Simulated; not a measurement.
# UB3LYP/def2-TZVPP run of AlH2O (SMILES [O][AlH2])

What is the electronic atomisation energy of AlH2O at UB3LYP/def2-TZVPP? 

The results are computed with an electronic-structure code.

43 further runs of the same task are left out: 1 that didn't finish, 42 set aside as unsound or not needed.

### Step 1. The structure to begin with

The species is AlH2O (4 atoms), meant as a doublet with charge 0. SMILES: `[O][AlH2]`. Geometry: relaxed at PBE0-D4/def2-TZVP.

Bond lengths: O1–Al2 1.727 Å, Al2–H3 1.578 Å, Al2–H4 1.578 Å. Angles: O1–Al2–H3 115.8°, O1–Al2–H4 115.8°, H3–Al2–H4 128.3°.

### Step 2. The energy at UB3LYP/def2-TZVPP

job.yaml

```yaml
crystal:
  periodic: [false, false, false]
  atoms:
    - {symbol: O, position_ang: [0.062600, -0.856300, 1.401400]}
    - {symbol: Al, position_ang: [0.011300, 0.029900, -0.080400]}
    - {symbol: H, position_ang: [-1.149600, -0.360800, -1.076000]}
    - {symbol: H, position_ang: [1.131100, 1.126800, -0.265300]}
basis:
  gaussian:
    orbitals: def2-TZVPP
magnetization:
  spin_polarized: true
  initial_magnetization: 1
hamiltonian:
  xc: {name: B3LYP}
accuracy: high
output: {orbitals: {seedname: orbitals}}
```

Run with:

```bash
$ dft run job.yaml --threads 1 --pin off --max-ram 3480MiB --events-out events.jsonl --progress --plain --runs-dir runs
```

The log of the run:

```text
Warning: RAYON_NUM_THREADS=1 ignored (pool sized by the plan → 1); use --threads N
Functional definition: B3LYP
  name "B3LYP"
  parameter a0 = 0.2
  parameter ax = 0.72
  parameter ac = 0.81
  exchange = (1 - a0 - ax)*slater_x + ax*b88_x + a0*exact_x
  correlation = (1 - ac)*vwn_rpa_c + ac*lyp_c
1584 factors; integrals over basis functions are off by at most 2.8e-9 eV
mean field evaluation 1: about -8663.4237 eV, gradient 5.3e1 eV
mean field evaluation 2: about -8453.4633 eV, gradient 1.3e2 eV
mean field evaluation 4: about -8675.3186 eV, gradient 1.6e1 eV
mean field evaluation 8: about -8676.8524 eV, gradient 4.5e-1 eV
mean field evaluation 16: about -8676.8850 eV, gradient 2.1e-3 eV
mean field evaluation 32: about -8676.8850 eV, gradient 5.9e-7 eV
mean field -8676.88503782 eV, -318.8696437358 hartree, gradient 6.5e-8 eV, S^2 0.754497; 4 other end points of the search recorded, 0 dependent functions left out
reference -8676.88507182 eV, -318.8696449855 hartree; 12, 11 occupied and 89, 90 virtual orbitals, 1584 factors
Total energy: -8676.88507182 eV, -318.8696449855 hartree
```

It took 12 s on 1 thread of Arm Neoverse V2, shared host; peak memory 0.3 GiB.

### Step 3. The Al atom

job.yaml

```yaml
crystal:
  periodic: [false, false, false]
  atoms:
    - {symbol: Al, position_ang: [0.000000, 0.000000, 0.000000]}
basis:
  gaussian: {orbitals: def2-TZVPP}
magnetization: {spin_polarized: true, initial_magnetization: 1}
accuracy: high
hamiltonian: {xc: {name: B3LYP}}
```

Run the same way, it converges to -242.38761 Eh (log not shown).

### Step 4. The H atom at the same level

in.yaml

```yaml
crystal:
  periodic: [false, false, false]
  atoms:
    - {symbol: H, position_ang: [0.000000, 0.000000, 0.000000]}
basis:
  gaussian:
    orbitals: def2-TZVPP
magnetization:
  spin_polarized: true
  initial_magnetization: 1
hamiltonian:
  xc: {name: B3LYP}
accuracy: high
```

Run the same way, it converges to -0.50215 Eh (log not shown).

### Step 5. The O atom

input.yaml

```yaml
crystal:
  periodic: [false, false, false]
  atoms:
    - {symbol: O, position_ang: [0.000000, 0.000000, 0.000000]}
basis:
  gaussian:
    orbitals: def2-TZVPP
magnetization:
  spin_polarized: true
  initial_magnetization: 2
hamiltonian:
  xc: {name: B3LYP}
accuracy: high
```

Run the same way, it converges to -75.09628 Eh (log not shown).

### Step 6. Outcome

Level: UB3LYP/def2-TZVPP.

| quantity | value |
| --- | --- |
| molecule: total energy | -318.86964 Eh |
| molecule: HOMO energy (highest over α and β) | -8.77 eV |
| molecule: LUMO energy (lowest over α and β) | -4.80 eV |
| molecule: ⟨S²⟩ | 0.754 |
| Al atom: total energy | -242.38761 Eh |
| Al atom: ⟨S²⟩ | 0.755 |
| H atom: total energy | -0.50215 Eh |
| H atom: ⟨S²⟩ | 0.750 |
| O atom: total energy | -75.09628 Eh |
| O atom: ⟨S²⟩ | 2.003 |
| electronic atomisation energy | 10.380 eV |

What this shows: Taking the molecule apart into free atoms costs 10.38 eV (1002 kJ/mol), before zero-point energy and without spin-orbit coupling.
